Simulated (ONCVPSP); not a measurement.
# Arsenic: generating and testing an ONCV potential

Aim: build the potential from the settings below, then test how well it stands in for the atom: other configurations, scattering, ghost states and the plane-wave cutoff that it needs.

Method: ONCVPSP 4.0.1.1 (patched build), PBE, scalar-relativistic.

**1. The atom and the settings**

Typed settings, in words:

```json
{"element": "arsenic (As, Z = 33)", "type": "optimised norm-conserving Vanderbilt (ONCV)", "frozen core": "[Ar]", "valence charge": "15", "reference configuration": "3d10 4s2 4p3", "partial waves": "4s: rc 1.35 bohr, ncon 4, nbas 7, qcut 4.9 1/bohr, 3 projectors, debl 3.6 Ha; 4p: rc 1.55 bohr, ncon 3, nbas 8, qcut 5.7 1/bohr, 1 projector; 3d: rc 0.75 bohr, ncon 4, nbas 9, qcut 16.9 1/bohr, 3 projectors, debl 3 Ha", "local potential": "polynomial inside 0.55 bohr (lpopt 2, dvloc0 -1 Ha)", "core correction": "not asked for"}
```

**2. Generating the potential**

File As.dat:

```
# ATOM AND REFERENCE CONFIGURATION
# atsym  z   nc   nv     iexc    psfile
  As 33.00    5    3        4      upf
#
#   n    l    f
    1    0    2.00
    2    0    2.00
    2    1    6.00
    3    0    2.00
    3    1    6.00
    3    2   10.00
    4    0    2.00
    4    1    3.00
#
# PSEUDOPOTENTIAL AND OPTIMIZATION
# lmax
    2
#
#   l,   rc,      ep,       ncon, nbas, qcut
    0    1.35    0.00    4    7    4.90
    1    1.55    0.00    3    8    5.70
    2    0.75    0.00    4    9   16.90
#
# LOCAL POTENTIAL
# lloc, lpopt,  rc(5),   dvloc0
    4    2    0.55   -1.00
#
# VANDERBILT-KLEINMAN-BYLANDER PROJECTORs
# l, nproj, debl
    0    3    3.60
    1    1    1.10
    2    3    3.00
#
# MODEL CORE CHARGE
# icmod, fcfact, rcfact
    0    0.00    0.00
#
# LOG DERIVATIVE ANALYSIS
# epsh1, epsh2, depsh
   -3.00    5.00    0.02
#
# OUTPUT GRID
# rlmax, drl
    6.00    0.01
#
# TEST CONFIGURATIONS
# ncnf
    4
# nvcnf
#   n    l    f
    3
    3    2   10.00
    4    0    2.00
    4    1    2.00
#
    3
    3    2   10.00
    4    0    2.00
    4    1    1.00
#
    3
    3    2   10.00
    4    0    2.00
    4    1    0.00
#
    3
    3    2   10.00
    4    0    0.00
    4    1    5.00
#
```

On the command line:

```sh
$ oncvpsp.x < As.dat > As.out
```

The output, As.out (without the consistency checks and plot data):

```text
ONCVPSP  (Optimized Norm-Conservinng Vanderbilt PSeudopotential)
scalar-relativistic version 4.0.1.1, modified

#   n    l    f        energy (Ha)
    1    0    2.00    -4.3068475E+02
    2    0    2.00    -5.4637418E+01
    2    1    6.00    -4.7908348E+01
    3    0    2.00    -6.9936029E+00
    3    1    6.00    -4.9125576E+00
    3    2   10.00    -1.4936966E+00
    4    0    2.00    -5.3265325E-01
    4    1    3.00    -1.9091332E-01

Reference configufation results
  iterations    23
  all-electron total energy (Ha)   -2.26080651D+03

Begin loop to  construct optimized pseudo wave functions
and semi-local pseudopoentials for all angular momenta

   Wellstate for l =  0  n =  6
     eigenvalue =   3.0673
     asymptotic potential =   3.5673
     half-point radius =  3.0625

   Wellstate for l =  0  n =  7
     eigenvalue =   6.6673
     asymptotic potential =   7.1673
     half-point radius =  2.8455

Calculating optimized projector #   1

 for l=   0

    Fraction of norm inside rc  0.200978
    Optimizing pswf for qcut=   4.91 a_B^-1,  ecut=  12.06 Ha
    Residual kinetic energy error=  1.24D-03 Ha

    Energy error per electron        Cutoff
         Ha          eV             Ha
         0.01000     0.27211        6.73
         0.00100     0.02721       23.72
         0.00010     0.00272       64.17
         0.00001     0.00027       92.16

Calculating optimized projector #   2

 for l=   0

    Fraction of norm inside rc  0.086332
    Optimizing pswf for qcut=   4.91 a_B^-1,  ecut=  12.06 Ha
    Residual kinetic energy error=  1.27D-02 Ha

    Energy error per electron        Cutoff
         Ha          eV             Ha
         0.01000     0.27211       12.51
         0.00100     0.02721       17.80
         0.00010     0.00272       69.14
         0.00001     0.00027       94.78

Calculating optimized projector #   3

 for l=   0

    Fraction of norm inside rc  0.056441
    Optimizing pswf for qcut=   4.91 a_B^-1,  ecut=  12.06 Ha
    Residual kinetic energy error=  1.43D-01 Ha

    Energy error per electron        Cutoff
         Ha          eV             Ha
         0.01000     0.27211       16.07
         0.00100     0.02721       21.78
         0.00010     0.00272       72.56
         0.00001     0.00027      124.20

Calculating optimized projector #   1

 for l=   1

    Fraction of norm inside rc  0.154411
    Optimizing pswf for qcut=   5.71 a_B^-1,  ecut=  16.29 Ha
    Residual kinetic energy error=  6.02D-06 Ha

    Energy error per electron        Cutoff
         Ha          eV             Ha
         0.01000     0.27211        2.65
         0.00100     0.02721        9.13
         0.00010     0.00272       12.49
         0.00001     0.00027       15.63

   Wellstate for l =  2  n =  4
     eigenvalue =   1.5063
     asymptotic potential =   2.0063
     half-point radius =  1.9427

   Wellstate for l =  2  n =  5
     eigenvalue =   4.5063
     asymptotic potential =   5.0063
     half-point radius =  2.0567

Calculating optimized projector #   1

 for l=   2

    Fraction of norm inside rc  0.668014
    Optimizing pswf for qcut=  16.88 a_B^-1,  ecut= 142.46 Ha
    Residual kinetic energy error=  7.51D-04 Ha

    Energy error per electron        Cutoff
         Ha          eV             Ha
         0.01000     0.27211      119.53
         0.00100     0.02721      139.72
         0.00010     0.00272      485.05
         0.00001     0.00027      587.72

Calculating optimized projector #   2

 for l=   2

    Fraction of norm inside rc  0.078777
    Optimizing pswf for qcut=  16.88 a_B^-1,  ecut= 142.46 Ha
    Residual kinetic energy error=  2.92D-04 Ha

    Energy error per electron        Cutoff
         Ha          eV             Ha
         0.01000     0.27211      109.51
         0.00100     0.02721      131.92
         0.00010     0.00272      179.16
         0.00001     0.00027      374.58

Calculating optimized projector #   3

 for l=   2

    Fraction of norm inside rc  0.045813
    Optimizing pswf for qcut=  16.88 a_B^-1,  ecut= 142.46 Ha
    Residual kinetic energy error=  5.49D-04 Ha

    Energy error per electron        Cutoff
         Ha          eV             Ha
         0.01000     0.27211      113.41
         0.00100     0.02721      137.08
         0.00010     0.00272      191.82
         0.00001     0.00027      395.43

Construct Vanderbilt / Kleinmman-Bylander projectors

B matrix Hermiticity error, ll=   0
   1   2   -2.4949E-04
   1   3    4.8420E-04
   2   3    2.1365E-04

  Orthonormal projector coefficients  1.8118E+01 -8.9516E+00  7.1724E+00

B matrix Hermiticity error, ll=   2
   1   2    6.6040E-04
   1   3   -1.0983E-03
   2   3    2.3748E-04

  Orthonormal projector coefficients -1.5703E+02 -2.3374E+01 -6.6187E+00

Pseudoatom total energy -109.983240

Diagnostic tests using Vanderbilt-Kleinman-Bylander pseudopotentials
  1 or more projectors used as specified by nproj input data

   l    rcore       rmatch      e in        delta e   norm test  slope test

   0   1.3558365   1.3970026  -0.5326533   0.0000001   1.0000487   1.0000346
run_diag: lschvkbbe ERROR   2   1   0  60  3.06734675E+00  2.71061207E+00
   0   1.3558365   1.3970026   3.0673467  -0.3567347   0.1299354   0.1722364
run_diag: lschvkbbe ERROR   3   2   0  60  6.66734674E+00  5.95061207E+00
   0   1.3558365   1.3970026   6.6673467  -0.7167347   0.5793249   0.3617235

   1   1.5558255   1.6030637  -0.1909133  -0.0000141   0.9999645   1.0001232

   2   0.7544061   0.7773115  -1.4936966  -0.0000795   1.0002699   1.0002749
   2   0.7544061   0.7773115   1.5063034  -0.0000735   1.0005680   1.0005680
   2   0.7544061   0.7773115   4.5063034   0.0000362   1.0007181   1.0007181

 Testing for bound ghosts
   n   l    E NL Schr. Eq   E Basis Diag.   E Cutoff

       0                       -7.221929    141.25  WARNING - GHOST(-)
   1   0       -0.532653       -0.509448    141.25

       1                       -2.072732     90.80  WARNING - GHOST(-)
   2   1       -0.190927       -0.154232     90.80

   3   2       -1.493776       -1.480202    973.53

 Testing for highly-localized positive-energy ghosts
       l    <radius>/rc     E Basis Diag.   E Cutoff

       0        0.908610       21.352898    141.25  WARNING - GHOST(+)

       2        0.949603      374.068790    973.53  WARNING - GHOST(+)

Test configuration 0

   n   l     f        eae           eps        diff
   1   0  2.0000 -430.68474654
   2   0  2.0000  -54.63741766
   2   1  6.0000  -47.90834793
   3   0  2.0000   -6.99360286
   3   1  6.0000   -4.91255763
   3   2 10.0000   -1.49369658   -1.49377610   -7.95D-05
   4   0  2.0000   -0.53265325   -0.53265314    1.10D-07
   4   1  3.0000   -0.19091332   -0.19092740   -1.41D-05

    Total energies and differences
      AE_ref= -2.26080651D+03  AE_tst= -2.26080651D+03  dif=  0.00D+00
      PS_ref= -1.09983240D+02  PS_tst= -1.09983240D+02  dif= -1.56D-13
      PSP excitation error=  1.56D-13

Test configuration 1

   n   l     f        eae           eps        diff
   1   0  2.0000 -431.04793338
   2   0  2.0000  -54.99773572
   2   1  6.0000  -48.26903610
   3   0  2.0000   -7.35274464
   3   1  6.0000   -5.27167127
   3   2 10.0000   -1.85213267   -1.85061782    1.51D-03
   4   0  2.0000   -0.85830378   -0.85833540   -3.16D-05
   4   1  2.0000   -0.49022998   -0.49028898   -5.90D-05

    Total energies and differences
      AE_ref= -2.26080651D+03  AE_tst= -2.26047028D+03  dif=  3.36D-01
      PS_ref= -1.09983240D+02  PS_tst= -1.09646925D+02  dif=  3.36D-01
      PSP excitation error= -8.64D-05

Test configuration 2

   n   l     f        eae           eps        diff
   1   0  2.0000 -431.48242963
   2   0  2.0000  -55.42607330
   2   1  6.0000  -48.69813149
   3   0  2.0000   -7.77848885
   3   1  6.0000   -5.69728781
   3   2 10.0000   -2.27619489   -2.27104539    5.15D-03
   4   0  2.0000   -1.22918273   -1.22904112    1.42D-04
   4   1  1.0000   -0.83306953   -0.83300607    6.35D-05

    Total energies and differences
      AE_ref= -2.26080651D+03  AE_tst= -2.25981179D+03  dif=  9.95D-01
      PS_ref= -1.09983240D+02  PS_tst= -1.08988313D+02  dif=  9.95D-01
      PSP excitation error= -2.11D-04

Test configuration 3

   n   l     f        eae           eps        diff
   1   0  2.0000 -431.97662462
   2   0  2.0000  -55.91023323
   2   1  6.0000  -49.18349980
   3   0  2.0000   -8.25834629
   3   1  6.0000   -6.17686237
   3   2 10.0000   -2.75313011   -2.74146861    1.17D-02
   4   0  2.0000   -1.63281311   -1.63162074    1.19D-03

    Total energies and differences
      AE_ref= -2.26080651D+03  AE_tst= -2.25879371D+03  dif=  2.01D+00
      PS_ref= -1.09983240D+02  PS_tst= -1.07970504D+02  dif=  2.01D+00
      PSP excitation error=  6.09D-05

Test configuration 4

   n   l     f        eae           eps        diff
   1   0  2.0000 -430.80800540
   2   0  2.0000  -54.75646416
   2   1  6.0000  -48.02717547
   3   0  2.0000   -7.11544372
   3   1  6.0000   -5.03385765
   3   2 10.0000   -1.61183053   -1.61408333   -2.25D-03
   4   1  5.0000   -0.23642924   -0.23645173   -2.25D-05

    Total energies and differences
      AE_ref= -2.26080651D+03  AE_tst= -2.26010620D+03  dif=  7.00D-01
      PS_ref= -1.09983240D+02  PS_tst= -1.09282811D+02  dif=  7.00D-01
      PSP excitation error= -1.19D-04
```

Wall time 7.1 s (1 thread of Neoverse-N1, shared host).

Partial waves on a coarse radial grid (AE all-electron, PS pseudo):

```csv
r (bohr),4p AE,4p PS,3d AE,3d PS
0.078,0.1541,0.0017,0.1118,0.0306
0.155,0.1233,0.0068,0.4332,0.2047
0.232,-0.0344,0.0154,0.7705,0.5427
0.310,-0.1816,0.0281,1.0191,0.9331
0.388,-0.2637,0.0450,1.1570,1.2130
0.465,-0.2793,0.0662,1.2025,1.3085
0.542,-0.2453,0.0920,1.1849,1.2584
0.620,-0.1786,0.1230,1.1275,1.1490
0.698,-0.0939,0.1586,1.0482,1.0489
0.775,-0.0031,0.1977,0.9604,0.9601
0.852,0.0881,0.2400,0.8704,0.8702
0.930,0.1766,0.2855,0.7815,0.7813
1.008,0.2584,0.3326,0.6975,0.6973
1.085,0.3315,0.3793,0.6206,0.6205
1.162,0.3964,0.4250,0.5505,0.5503
1.240,0.4538,0.4691,0.4862,0.4860
1.318,0.5031,0.5100,0.4286,0.4285
1.395,0.5442,0.5465,0.3779,0.3778
1.472,0.5783,0.5787,0.3328,0.3327
1.550,0.6065,0.6065,0.2923,0.2922
1.628,0.6286,0.6286,0.2566,0.2565
1.705,0.6452,0.6452,0.2254,0.2253
1.782,0.6569,0.6570,0.1979,0.1979
1.860,0.6645,0.6646,0.1734,0.1733
1.938,0.6683,0.6683,0.1518,0.1518
2.015,0.6686,0.6686,0.1331,0.1331
```

**3. Transferability, from the output's test configurations**

Excitation and ionisation energies from 3d10 4s2 4p3, with the error of the potential.

| valence configuration | charge | ΔE all-electron (eV) | error AE − PS (meV) |
| --- | --- | --- | --- |
| 3d10 4s2 4p2 | +1 | 9.149 | -2.4 |
| 3d10 4s2 4p1 | +2 | 27.068 | -5.7 |
| 3d10 4s2 4p0 | +3 | 54.771 | +1.7 |
| 3d10 4s0 4p5 | 0 | 19.056 | -3.2 |

**4. Does it scatter like the atom?**

Taken from the files of the generation run. The phase is arctan(r·R′/R) of the radial function R, unwrapped, with energies in Ha. A pole is an energy at which the radial function vanishes at the test radius. The pseudo phase is shifted by a multiple of π to meet the all-electron one at the reference energy. Levels narrower than the energy grid can be missing from the poles. The last column is the largest difference on the grid between −0.5 and +0.5 Ha.

```tsv
channel	radius (bohr)	reference (Ha)	poles AE	poles PS	window around the reference with phases within 0.05 rad (Ha)	largest difference near zero (rad)
s	1.37	-0.53	none	none	the whole range	0.000
p	1.57	-0.19	3.83	-2.05, 3.66	above -1.6	0.001
d	0.76	-1.49	2.53	2.53	the whole range	0.000
```

Phases (rad) along the scan:

```csv
E (Ha),p AE,p PS,s AE,s PS
-2.98,1.192,4.278,1.038,1.037
-2.54,1.136,4.188,0.946,0.946
-2.10,1.059,2.522,0.816,0.816
-1.66,0.946,1.000,0.624,0.624
-1.22,0.764,0.783,0.337,0.337
-0.78,0.454,0.459,-0.052,-0.052
-0.34,-0.042,-0.042,-0.460,-0.460
0.10,-0.577,-0.576,-0.780,-0.780
0.54,-0.941,-0.940,-0.997,-0.997
0.98,-1.153,-1.153,-1.143,-1.143
1.42,-1.283,-1.284,-1.244,-1.244
1.86,-1.370,-1.373,-1.318,-1.318
2.30,-1.433,-1.438,-1.374,-1.374
2.74,-1.482,-1.488,-1.419,-1.419
3.18,-1.522,-1.530,-1.455,-1.455
3.62,-1.556,-1.568,-1.486,-1.486
4.06,-1.587,-1.603,-1.513,-1.513
4.50,-1.617,-1.639,-1.537,-1.537
4.94,-1.647,-1.678,-1.559,-1.559
```

**5. Plane-wave cutoff and ghosts**

Read off the output, the cutoffs (Ha) at which the residual kinetic energy of the hardest occupied pseudo-wave falls to 1 and 0.1 mHa per electron: 140 Ha and 485 Ha.

The program's own ghost test: GHOST(-) flagged for s at -196.5 eV, p at -56.4 eV; GHOST(+) flagged for s at 581.0 eV, d at 10178.9 eV.

Cutoff (Ha) at which the first wave of each channel reaches a given error (Ha per electron):

```csv
error,s,p,d
1.0e-02,6.7,2.7,119.5
3.2e-03,8.6,6.7,129.2
1.0e-03,23.7,9.1,139.7
3.2e-04,55.9,11.0,238.4
1.0e-04,64.2,12.5,485.0
3.2e-05,70.6,13.8,542.6
1.0e-05,92.2,15.6,587.7
```

**6. Results**

```
                                                quantity                            value
  cutoffs for 1 and 0.1 mHa per electron, occupied waves                140 Ha and 485 Ha
                                            bound ghosts  s at -196.52 eV, p at -56.40 eV
                                          GHOST(+) flags       s at 581 eV, d at 10179 eV
                            largest test error (AE − PS)       -5.7 meV, for 3d10 4s2 4p1
largest phase difference near zero energy, channels read                        0.001 rad
```

It has a bound ghost (s, p), a state that the atom doesn't have, and that rules the file out. Close by lies the frozen 3s level (-190.3 eV). The worst unpolarised test, 3d10 4s2 4p1, is off by 5.7 meV on 27.1 eV; by total energies transferability rates as good. Atomic tests can pass in spite of a ghost, since they solve only for the levels asked. It counts as very hard, with 140 Ha needed at the looser tolerance. The tighter tolerance needs 485 Ha, and converged work needs a cutoff nearer that. At the looser tolerance the 3d wave is the slowest; 4s needs 24 Ha. Near zero energy the phases of the channels with partial waves agree within 0.001 rad. The pseudo curves have a pole with no partner nearby in the atom's: p at -2.05 Ha. The program also flags highly localised states, GHOST(+) (s, d). These are tests on the free atom; a crystal test is still owed.
